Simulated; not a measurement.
# VTe4Mo: further runs on a relaxed guess, part 2 of 3

This session takes a relaxed cell of VTe4Mo and sets out to compute bands, density of states and charges, tighten the relaxation and test it by its phonons.

DFT PBE, scalar-relativistic, plane waves, PAW. The steps go on from the part before.

### 3 Relaxing to 0.001 eV/Å, on the response runs' mesh and smearing

Contents of input.yaml:

```yaml
crystal:
  lattice:
    - [3.5577807189, -2.89e-08, 0.0]
    - [-1.7788903344, 3.0811284981, 0.0]
    - [0.0, 0.0, 15.2968115]
  atoms:
    - { symbol: V, position: [0.0, 0.0, 0.0], spin: 0.89 }
    - { symbol: Te, position: [0.6666666667, 0.3333333333, 0.379957] }
    - { symbol: Te, position: [0.6666666667, 0.3333333333, 0.88569] }
    - { symbol: Te, position: [0.3333333333, 0.6666666667, 0.11431] }
    - { symbol: Te, position: [0.3333333333, 0.6666666667, 0.620043] }
    - { symbol: Mo, position: [0.0, 0.0, 0.5] }
basis:
  ecutwfc: 420
kpoints:
  mp_grid: { grid: [12, 12, 4] }
hamiltonian:
  xc: pbe
scf:
  occupations: { method: gaussian, width: 0.2 }
output:
  forces: true
  stress: true
  eigenvalues: true
  populations: true
magnetization:
  spin_polarized: true
relax:
  adjacent_minimum: "off"
  f_tol: 0.001
  max_steps: 60
  cell: { stress_tol: 0.01 }
```

On the command line:

```bash
$ dft run input.yaml --threads 4 --pin off --max-ram 8192MiB --backend cpu --events-out ev --progress --plain --runs-dir out
```

Output:

```text
Warning: RAYON_NUM_THREADS=4 ignored (pool sized by the plan → 4); use --threads N
Engine: dft, x86_64-unknown-linux-gnu
Pseudopotentials: kind: paw
Pseudopotential: V, paw, valence charge 13, recommended cutoff 420 eV (normal), V.paw
Pseudopotential: Te, paw, valence charge 16, recommended cutoff 420 eV (normal), Te.paw
Pseudopotential: Mo, paw, valence charge 14, recommended cutoff 420 eV (normal), Mo.paw
Functional definition: PBE
  parameter kappa = 0.804
  parameter beta = 0.06672455060314922
  exchange = pbe_x(kappa = kappa, mu = beta*pi^2/3)
  correlation = pbe_c(beta = beta)
Crystal: 6 atoms, lattice volume = 167.683 Å³
Basis set: ecut = 420 eV, 3237 PW (Γ), exchange–correlation on 48×48×216 points (8 copies of the dense FFT grid, shifted against one another)
Bands: 56, of which v1, the nominal top of the filled ones, is band 46 counted from 1 (45 counted from 0)
Symmetry: 12 space group operations
Space group: P-3m1 (ITA 164), of the structure as read, at distance tolerance 5.5e-5 Å
Magnetic group: BNS 164.85 (UNI 1315), of the structure as read, at distance tolerance 5.5e-5 Å
k-points: 69 of 576
Non-local potential: V, projectors of the file, l = 0: 3, l = 1: 2, l = 2: 3, l = 3: 1
Non-local potential: Te, projectors of the file, l = 0: 2, l = 1: 2, l = 2: 2, l = 3: 2
Non-local potential: Mo, projectors of the file, l = 0: 3, l = 1: 2, l = 2: 2, l = 3: 1
PAW form: soft (Blöchl's): semilocal exchange-correlation on the pseudo side does not see the compensation charge
PAW one-centre angular grid: V, 590 points (default); XC on 64 Gauss nodes
PAW one-centre angular grid: Te, 590 points (default); XC on 64 Gauss nodes
PAW one-centre angular grid: Mo, 590 points (default); XC on 64 Gauss nodes
Starting moments: Σ|m| = 0.89 μB on 1 of 6 sites
Initial wavefunctions: pseudopotential atomic-orbital guess
Functional: x = pbe(κ = 0.804, μ = 0.2195149727645171), c = pbe(β = 0.06672455060314922)
SCF iter   1: F=—  HF=-35792.415020 eV  |F-HF|=—  |Δ(HF+E_count)|=         —  Δρ=5.00e-2 (↑5.00e-2 ↓4.32e-2)  dr2=1.52e2  dr2_m=9.13e-2  M=1.118 μB ∫|m|=1.123 μB  β_m=0.30  ethr=3.10e-3  ⟨swp⟩=7.8  Hψ=29982  notcnv=0
Mixer restart at iter 1: flushing history
preconditioner: auto → Kerker (q_TF=auto, 2.464 Å⁻¹)  [metal: Δε(μ)=0.009 eV  Ē_g=7.419 eV  σ=0.200 eV  W_gap=0.03  n_scr=52 (ndim 8)  ℏωp=17.0 eV  f_vac=0.098  D(μ)=6.14/eV (n_scr^D=54)]
spin=Collinear: Kerker preconditioning applied to the charge; magnetization (m = ρ↑ − ρ↓) channel mixes plain (no charge-response kernel on spin).
SCF iter   2: F=—  HF=-35791.837808 eV  |F-HF|=—  |Δ(HF+E_count)|=   5.77e-1  Δρ=2.07e-2 (↑2.02e-2 ↓2.07e-2)  dr2=5.38e1  dr2_m=1.04e-2  M=0.829 μB ∫|m|=0.978 μB  β_m=0.40  ethr=3.10e-3  ⟨swp⟩=3.0  Hψ=16572  notcnv=0  defer=474
SCF iter   3: F=—  HF=-35790.654885 eV  |F-HF|=—  |Δ(HF+E_count)|=    1.18e0  Δρ=1.14e-2 (↑1.08e-2 ↓1.14e-2)  dr2=1.80e1  dr2_m=8.57e-3  M=0.673 μB ∫|m|=0.945 μB  β_m=0.55  ethr=3.10e-3  ⟨swp⟩=3.0  Hψ=10668  notcnv=0  defer=368
SCF iter   4: F=—  HF=-35788.948851 eV  |F-HF|=—  |Δ(HF+E_count)|=    1.71e0  Δρ=9.34e-3 (↑9.34e-3 ↓8.11e-3)  dr2=7.79e-1  dr2_m=2.84e-3  M=0.643 μB ∫|m|=0.904 μB  β_m=0.77  ethr=3.10e-3  ⟨swp⟩=3.0  Hψ=11500  notcnv=0  defer=297
SCF iter   5: F=—  HF=-35789.523859 eV  |F-HF|=—  |Δ(HF+E_count)|=   5.75e-1  Δρ=4.38e-3 (↑4.38e-3 ↓4.22e-3)  dr2=3.63e-1  dr2_m=1.27e-3  M=0.674 μB ∫|m|=0.910 μB  β_m=0.82  ethr=8.56e-4  ⟨swp⟩=2.6  Hψ=15958  notcnv=0  defer=291
SCF iter   6: F=—  HF=-35789.488443 eV  |F-HF|=—  |Δ(HF+E_count)|=   3.54e-2  Δρ=1.51e-3 (↑1.51e-3 ↓1.43e-3)  dr2=6.43e-2  dr2_m=3.15e-4  M=0.678 μB ∫|m|=0.916 μB  β_m=0.89  ethr=3.99e-4  ⟨swp⟩=2.0  Hψ=9785  notcnv=0  defer=291
SCF iter   7: F=—  HF=-35789.487880 eV  |F-HF|=—  |Δ(HF+E_count)|=         —  Δρ=2.58e-3 (↑2.58e-3 ↓1.60e-3)  dr2=9.87e-2  dr2_m=4.28e-4  M=0.691 μB ∫|m|=0.939 μB  β_m=0.89  ethr=7.06e-5  ⟨swp⟩=2.1  Hψ=10362  notcnv=0  defer=288
SCF iter   8: F=—  HF=-35789.486949 eV  |F-HF|=—  |Δ(HF+E_count)|=   9.31e-4  Δρ=8.78e-4 (↑8.78e-4 ↓6.87e-4)  dr2=1.54e-2  dr2_m=1.57e-4  M=0.699 μB ∫|m|=0.947 μB  β_m=0.95  ethr=7.06e-5  ⟨swp⟩=2.0  Hψ=8673  notcnv=0  defer=288
SCF iter   9: F=—  HF=-35789.486815 eV  |F-HF|=—  |Δ(HF+E_count)|=   1.33e-4  Δρ=6.82e-4 (↑6.82e-4 ↓3.56e-4)  dr2=4.23e-3  dr2_m=5.51e-5  M=0.713 μB ∫|m|=0.963 μB  β_m=0.92  ethr=1.69e-5  ⟨swp⟩=2.0  Hψ=9373  notcnv=0  defer=288
SCF iter  10: F=—  HF=-35789.487061 eV  |F-HF|=—  |Δ(HF+E_count)|=   2.46e-4  Δρ=1.28e-4 (↑1.19e-4 ↓1.28e-4)  dr2=4.53e-4  dr2_m=3.36e-7  M=0.718 μB ∫|m|=0.970 μB  β_m=0.96  ethr=4.65e-6  ⟨swp⟩=2.0  Hψ=9491  notcnv=0  defer=288
SCF iter  11: F=—  HF=-35789.487104 eV  |F-HF|=—  |Δ(HF+E_count)|=   4.24e-5  Δρ=5.04e-5 (↑4.34e-5 ↓5.04e-5)  dr2=1.47e-4  dr2_m=6.80e-7  M=0.719 μB ∫|m|=0.972 μB  β_m=0.95  ethr=4.97e-7  ⟨swp⟩=1.7  Hψ=8625  notcnv=0  defer=288
SCF iter  12: F=—  HF=-35789.487107 eV  |F-HF|=—  |Δ(HF+E_count)|=   3.57e-6  Δρ=2.64e-5 (↑2.64e-5 ↓1.87e-5)  dr2=2.74e-5  dr2_m=7.09e-8  M=0.719 μB ∫|m|=0.974 μB  β_m=0.97  ethr=1.62e-7  ⟨swp⟩=1.5  Hψ=8019  notcnv=0  defer=288
SCF iter  13: F=—  HF=-35789.487108 eV  |F-HF|=—  |Δ(HF+E_count)|=   4.15e-7  Δρ=1.78e-5 (↑1.78e-5 ↓8.66e-6)  dr2=1.71e-6  dr2_m=1.74e-7  M=0.719 μB ∫|m|=0.974 μB  β_m=0.99  ethr=3.01e-8  ⟨swp⟩=1.1  Hψ=7751  notcnv=0  defer=288
SCF iter  14: F=—  HF=-35789.487108 eV  |F-HF|=—  |Δ(HF+E_count)|=   3.57e-7  Δρ=1.22e-5 (↑1.22e-5 ↓7.91e-6)  dr2=2.76e-6  dr2_m=2.39e-8  M=0.719 μB ∫|m|=0.973 μB  β_m=0.99  ethr=1.88e-9  ⟨swp⟩=2.0  Hψ=9743  notcnv=0  defer=288
SCF iter  15: F=—  HF=-35789.487108 eV  |F-HF|=—  |Δ(HF+E_count)|=   9.54e-8  Δρ=5.85e-6 (↑5.28e-6 ↓5.85e-6)  dr2=7.95e-7  dr2_m=5.85e-10  M=0.719 μB ∫|m|=0.973 μB  β_m=0.98  ethr=1.88e-9  ⟨swp⟩=2.0  Hψ=9135  notcnv=0  defer=288
SCF iter  16: F=—  HF=-35789.487108 eV  |F-HF|=—  |Δ(HF+E_count)|=   1.96e-8  Δρ=3.07e-6 (↑1.67e-6 ↓3.07e-6)  dr2=1.39e-7  dr2_m=1.51e-9  M=0.719 μB ∫|m|=0.973 μB  β_m=0.99  ethr=8.74e-10  ⟨swp⟩=1.6  Hψ=7839  notcnv=0  defer=288
SCF iter  17: F=—  HF=-35789.487108 eV  |F-HF|=—  |Δ(HF+E_count)|=   1.64e-9  Δρ=5.73e-7 (↑5.73e-7 ↓3.97e-7)  dr2=9.05e-10  dr2_m=2.50e-10  M=0.719 μB ∫|m|=0.973 μB  β_m=0.99  ethr=1.53e-10  ⟨swp⟩=1.6  Hψ=7884  notcnv=0  defer=288
SCF iter  18: F=-35789.487108 eV  HF=-35789.487108 eV  |F-HF|=1.49e-9  |Δ(HF+E_count)|=  3.93e-10  Δρ=5.55e-7 (↑5.55e-7 ↓1.74e-7)  dr2=1.69e-9  dr2_m=6.83e-11  M=0.719 μB ∫|m|=0.973 μB  ethr=1.00e-12  ⟨swp⟩=10.3  Hψ=34225  notcnv=0
SCF 1 converged in 18 iterations: F = -35789.487108 eV  dr2 = 1.69e-9
relax step   1: F+E_penalty+E_count = -35789.48710798 eV  Δ(F+E_penalty+E_count) = +0.000e0 eV  max|allowed force component| = 1.179e-2 eV/Å  Δτ_max = 0.0000 Å  P = -0.038 GPa  Ω = 167.683 Å³  (18 SCF iters, dr2 threshold 1.00e-7 eV, accepted)
[... from here on, the SCF cycles and remarks between the steps are left out ...]
relax step   2: F+E_penalty+E_count = -35789.48713491 eV  Δ(F+E_penalty+E_count) = -2.693e-5 eV  max|allowed force component| = 2.944e-2 eV/Å  Δτ_max = 0.0068 Å  P = -0.001 GPa  Ω = 166.978 Å³  energy of the carried Pulay correction = +1.294e-4 eV  (11 SCF iters, dr2 threshold 1.46e-8 eV, rejected (line search))
relax step   3: F+E_penalty+E_count = -35789.48727741 eV  Δ(F+E_penalty+E_count) = -1.694e-4 eV  max|allowed force component| = 3.108e-3 eV/Å  Δτ_max = 0.0020 Å  P = +0.010 GPa  Ω = 167.396 Å³  energy of the carried Pulay correction = +5.271e-5 eV  (16 SCF iters, accepted)
relax step   4: F+E_penalty+E_count = -35789.48727434 eV  Δ(F+E_penalty+E_count) = +3.074e-6 eV  max|allowed force component| = 7.229e-4 eV/Å  Δτ_max = 0.0005 Å  P = +0.003 GPa  Ω = 167.437 Å³  energy of the carried Pulay correction = +4.512e-5 eV  (11 SCF iters, dr2 threshold 1.15e-9 eV, accepted)
relax step   5: F+E_penalty+E_count = -35789.48726097 eV  Δ(F+E_penalty+E_count) = +1.337e-5 eV  max|allowed force component| = 2.589e-3 eV/Å  Δτ_max = 0.0011 Å  P = -0.003 GPa  Ω = 167.539 Å³  energy of the carried Pulay correction = +2.636e-5 eV  (15 SCF iters, accepted)
relax step   6: F+E_penalty+E_count = -35789.48723395 eV  Δ(F+E_penalty+E_count) = +2.702e-5 eV  max|allowed force component| = 2.218e-3 eV/Å  Δτ_max = 0.0020 Å  P = -0.004 GPa  Ω = 167.715 Å³  energy of the carried Pulay correction = -5.850e-6 eV  (13 SCF iters, dr2 threshold 4.19e-10 eV, accepted)
relax step   7: F+E_penalty+E_count = -35789.48722292 eV  Δ(F+E_penalty+E_count) = +1.103e-5 eV  max|allowed force component| = 6.451e-3 eV/Å  Δτ_max = 0.0013 Å  P = +0.013 GPa  Ω = 167.755 Å³  energy of the carried Pulay correction = -1.307e-5 eV  (12 SCF iters, dr2 threshold 3.07e-10 eV, rejected (line search))
relax step   8: F+E_penalty+E_count = -35789.48722955 eV  Δ(F+E_penalty+E_count) = +4.398e-6 eV  max|allowed force component| = 4.512e-5 eV/Å  Δτ_max = 0.0005 Å  P = +0.000 GPa  Ω = 167.743 Å³  energy of the carried Pulay correction = -1.098e-5 eV  (13 SCF iters, accepted)
relax step   9: F+E_penalty+E_count = -35789.48724357 eV  Δ(F+E_penalty+E_count) = -1.402e-5 eV  max|allowed force component| = 4.279e-5 eV/Å  Δτ_max = 0.0000 Å  P = +0.000 GPa  Ω = 167.743 Å³  stress off target by 8.64e-4 GPa  SCF on the basis re-selected at this cell (its energy is not comparable with the rows above)  (10 SCF iters)
basis re-selected at this cell: Δ(F+E_penalty+E_count) = -1.402e-5 eV, ΔP = +0.000 GPa vs the last step (what re-selecting the basis moved, of the pressure what is left beyond the Pulay correction that the steps carried, after the strain that the cell walked since its last selection, with what the two solves' SCF thresholds leave and, on support functions, any second-order correction that the steps lacked; it is no measure of the basis error at this ecutwfc). This SCF's stress stands 8.64e-4 GPa from its target on what of the cell is left free (relax.cell.stress_tol is 1.00e-2 GPa) and its largest allowed force component is 4.28e-5 eV/Å (relax.f_tol is 1.00e-3 eV/Å): within both
SCF converged after 10 iterations
Magnetization: 0.7057 μB (45.8528 up, 45.1472 down)
Absolute magnetization: 0.9549 μB (∫|ρ↑−ρ↓|, with the PAW one-centre terms)
Spin contamination: 0.0739 ħ² per cell (⟨S²⟩ above its minimum at these occupations)
Per-site moments (μB) at R_I (Å): [(0.7120653489766221, 1.1123805914996285), (0.00041101457032356075, 1.1366216076660582), (-0.03779602010558458, 1.1123805914996285), (-0.03779602010558466, 1.1123805914996285), (0.0004110145703235935, 1.1366216076660585), (0.0038232748801914724, 1.1366216076660582)]
Free energy (F): -35789.487244 eV
Harris-Foulkes:  -35789.487244 eV  (|F-HF|=7.28e-12)
Internal energy: -35789.423426 eV  (E = F + TS)
E sigma→0 (E₀):  -35789.455335 eV
Entropy (-TS):   -0.063818 eV (-10.636 meV/atom)
Fermi energy:    10.365673 eV
--- Per-component energies (eV) ---
  E_band       = -1396.159919
  E_kinetic    = 1498.769405
  E_local      = -9393.325557  (includes V_loc(G=0)·N_el)
  E_nonlocal   = -1140.861246
  E_hartree    = 5156.738535
  E_xc         = -810.229749
  E_vxc        = -809.810141  (∫ρ·V_xc dr)
  E_paw        = -22965.409776  (= ΣΔE_a)
  E_vpaw       = -1864.409048  (= ΣTr[D̂ρ^β])
  E_aug_tail   = -0.000409  (compensation charges beyond the density's cutoff)
  E_ewald      = -8135.104629
  E_smearing   = -0.063818  (= −TS)
  E_closure    = 0.000000  (closes the sum)
  Σ components = -35789.487244   (vs F -35789.487244, Δ=0.00e0)
--- Forces (eV/Å), atoms counted from 1 ---
  atom   1  V      0.00000000     0.00000000     0.00000000
  atom   2  Te    -0.00000000    -0.00000000     0.00002340
  atom   3  Te     0.00000000    -0.00000000     0.00004279
  atom   4  Te     0.00000000     0.00000000    -0.00004279
  atom   5  Te    -0.00000000     0.00000000    -0.00002340
  atom   6  Mo     0.00000000     0.00000000     0.00000000
  max |Σ_I F_I| component: 2.31e-18 eV/Å
--- Stress (GPa, compression-positive) ---
       -0.000143       0.000000      -0.000000
        0.000000      -0.000143       0.000000
       -0.000000       0.000000       0.000864
  P = ⅓ Tr σ = 0.0002 GPa (0.002 kbar)
--- Band table (eV; the first three rows and the last of 138) ---
  k-point 0 ↑: bands = ["-54.5041", "-51.0056", "-28.3817", "-28.3817", "-28.3000", "-26.8283", "-26.8283", "-26.8201", "-26.8201", "-26.7528", "-26.7528", "-26.7466", "-26.7466", "-26.7230", "-26.7219", "-26.4504", "-26.4504", "-26.4447", "-26.4447", "-26.3857", "-26.3857", "-26.3781", "-26.3781", "-26.3651", "-26.3633", "-25.0851", "-25.0482", "-25.0482", "-2.7349", "-2.4581", "-1.9494", "-1.6069", "4.7520", "5.4764", "7.3492", "7.8481", "7.8481", "8.6258", "8.6258", "8.8232", "9.1798", "9.5786", "9.5786", "9.9281", "9.9281", "9.9618", "11.5832", "11.5832", "11.9942", "11.9942", "13.6939", "13.6939", "13.8127", "13.8127", "14.9030", "16.0999"]
[... 3 lines left out ...]
--- Relaxed structure (8 steps of the walk, 6 accepted, 1 SCFs on fresh bases) ---
  F+E_penalty+E_count = -35789.48724357 eV   max|allowed force component| = 4.279e-5 eV/Å   (the final SCF, on the basis selected at the relaxed cell)
  cell:  # Å, volume = 167.7433 Å³
    - [3.5536366636002494, -2.8878947196484962e-8, 2.6508292018620957e-33]
    - [-1.7768183067902228, 3.077539640937065, 1.0938881870395994e-34]
    - [1.1397339529724989e-32, 7.123337206078122e-33, 15.337991458541236]
  atoms:
    - { symbol: V, position: [4.439758674208063e-34, 2.6391967563125736e-34, 1.7719414475453013e-21] }
    - { symbol: Te, position: [0.6666666666666665, 0.3333333333333332, 0.380081808675732] }
    - { symbol: Te, position: [0.6666666666666665, 0.3333333333333332, 0.8859016240553692] }
    - { symbol: Te, position: [0.33333333333333326, 0.6666666666666664, 0.11409837594463075] }
    - { symbol: Te, position: [0.33333333333333326, 0.6666666666666664, 0.6199181913242681] }
    - { symbol: Mo, position: [4.304426418962812e-34, 2.6391967550426456e-34, 0.5] }
--- Löwdin populations: 6 sites ---
  site symbol       q [e]    m [muB]
     0      V     12.5577     0.8455
     1     Te     15.8965     0.0004
     2     Te     16.1130    -0.0773
     3     Te     16.1130    -0.0773
     4     Te     15.8965     0.0004
     5     Mo     14.0007     0.0050
  spilling = 0.004643 (of n_electrons = 91.000000)
```

Wall time 2.9 min (4 threads of Intel Xeon Platinum 8488C (Sapphire Rapids), shared host); peak memory 1.3 GiB.

The steps of the relaxation:

| step | energy from step 1 (eV/cell) | largest force component (eV/Å) | pressure (GPa) | volume (Å³) |
| --- | --- | --- | --- | --- |
| 1 | 0.0000 | 0.0118 | -0.04 | 167.68 |
| 2 | 0.0000 | 0.0294 | 0.00 | 166.98 |
| 3 | -0.0002 | 0.0031 | 0.01 | 167.40 |
| 4 | -0.0002 | 0.0007 | 0.00 | 167.44 |
| 5 | -0.0002 | 0.0026 | 0.00 | 167.54 |
| 6 | -0.0001 | 0.0022 | 0.00 | 167.72 |
| 7 | -0.0001 | 0.0065 | 0.01 | 167.75 |
| 8 | -0.0001 | 0.0000 | 0.00 | 167.74 |
| 9 | -0.0001 | 0.0000 | 0.00 | 167.74 |

Step 1 is the start. Step 9 repeats the geometry before it on a plane-wave basis chosen anew for that cell, so its energy need not be comparable with the rows above. Steps 2, 7 were tried and not accepted.

|  | before | after | change |
| --- | --- | --- | --- |
| a (Å) | 3.558 | 3.554 | -0.1 % |
| b (Å) | 3.558 | 3.554 | -0.1 % |
| c (Å) | 15.297 | 15.338 | +0.3 % |
| volume (Å³/atom) | 27.95 | 27.96 | 0.0 % |
| shortest distance (Å) | 2.698 | 2.697 | 0.0 % |
| space group (0.01 Å) | P-3m1 | P-3m1 | same |

Forces and stress were held to the start's 12 operations: a distortion of lower symmetry was not tested.

By site:

| atom | moment in the atom's sphere (μB) | Löwdin electrons |
| --- | --- | --- |
| V1 | 0.71 | 12.56 |
| Te2 | 0.00 | 15.90 |
| Te3 | -0.04 | 16.11 |
| Te4 | -0.04 | 16.11 |
| Te5 | 0.00 | 15.90 |
| Mo6 | 0.00 | 14.00 |

The Löwdin counts miss 0.42 of the 91 electrons, which the atomic orbitals do not span, so they are no charges.

### 4 Variant: chi_scale 0.3

Contents of input.yaml:

```yaml
crystal:
  lattice:
    - [3.5536366636, -2.89e-08, 0.0]
    - [-1.7768183068, 3.0775396409, 0.0]
    - [0.0, 0.0, 15.3379914585]
  atoms:
    - { symbol: V, position: [0.0, 0.0, 0.0], spin: 0.89 }
    - { symbol: Te, position: [0.6666666667, 0.3333333333, 0.3800818087] }
    - { symbol: Te, position: [0.6666666667, 0.3333333333, 0.8859016241] }
    - { symbol: Te, position: [0.3333333333, 0.6666666667, 0.1140983759] }
    - { symbol: Te, position: [0.3333333333, 0.6666666667, 0.6199181913] }
    - { symbol: Mo, position: [0.0, 0.0, 0.5] }
basis:
  ecutwfc: 420
kpoints:
  mp_grid: { grid: [12, 12, 4] }
hamiltonian:
  xc: pbe
scf:
  occupations: { method: gaussian, width: 0.2 }
  initial_density: { chi_scale: 0.3 }
output:
  forces: true
  eigenvalues: true
  stress: true
magnetization:
  spin_polarized: true
```

On the command line:

```bash
$ dft run input.yaml --threads 4 --pin off --max-ram 8192MiB --backend cpu --events-out ev --progress --plain --runs-dir out
```

Output, cut to the lines that bear on the results:

```text
Warning: RAYON_NUM_THREADS=4 ignored (pool sized by the plan → 4); use --threads N
[...]
[... 5 set-up lines as earlier in the session ...]
[...]
Crystal: 6 atoms, lattice volume = 167.743 Å³
[...]
  atom   3  Te     0.00000000    -0.00000000     0.00003102
  atom   4  Te    -0.00000000     0.00000000    -0.00003102
  atom   5  Te    -0.00000000     0.00000000    -0.00002606
  atom   6  Mo     0.00000000     0.00000000    -0.00000000
[...]
--- Stress (GPa, compression-positive) ---
       -0.000136       0.000000      -0.000000
        0.000000      -0.000136       0.000000
        0.000000       0.000000       0.000862
  P = ⅓ Tr σ = 0.0002 GPa (0.002 kbar)
--- Band table (eV; the first three rows and the last of 138) ---
[...]
```

It took 33 s on 4 threads of Intel Xeon Platinum 8488C (Sapphire Rapids), shared host; peak memory 1.2 GiB.

| run | ending | energy change | pressure (GPa) | gap (eV) | abs. moment (μB) | force (eV/Å) | cycles | time |
| --- | --- | --- | --- | --- | --- | --- | --- | --- |
| step 3 | converged | 0 | 0.0 | 0.00 | 0.95 | 0.00 | - | 2.9 min |
| variant | converged | 0.0 meV/atom | 0.0 | 0.00 | 0.95 | 0.00 | 20 | 33 s |

With the changed start the energy agrees within 0.5 meV/atom.

(Part 2 of 3 ends here.)
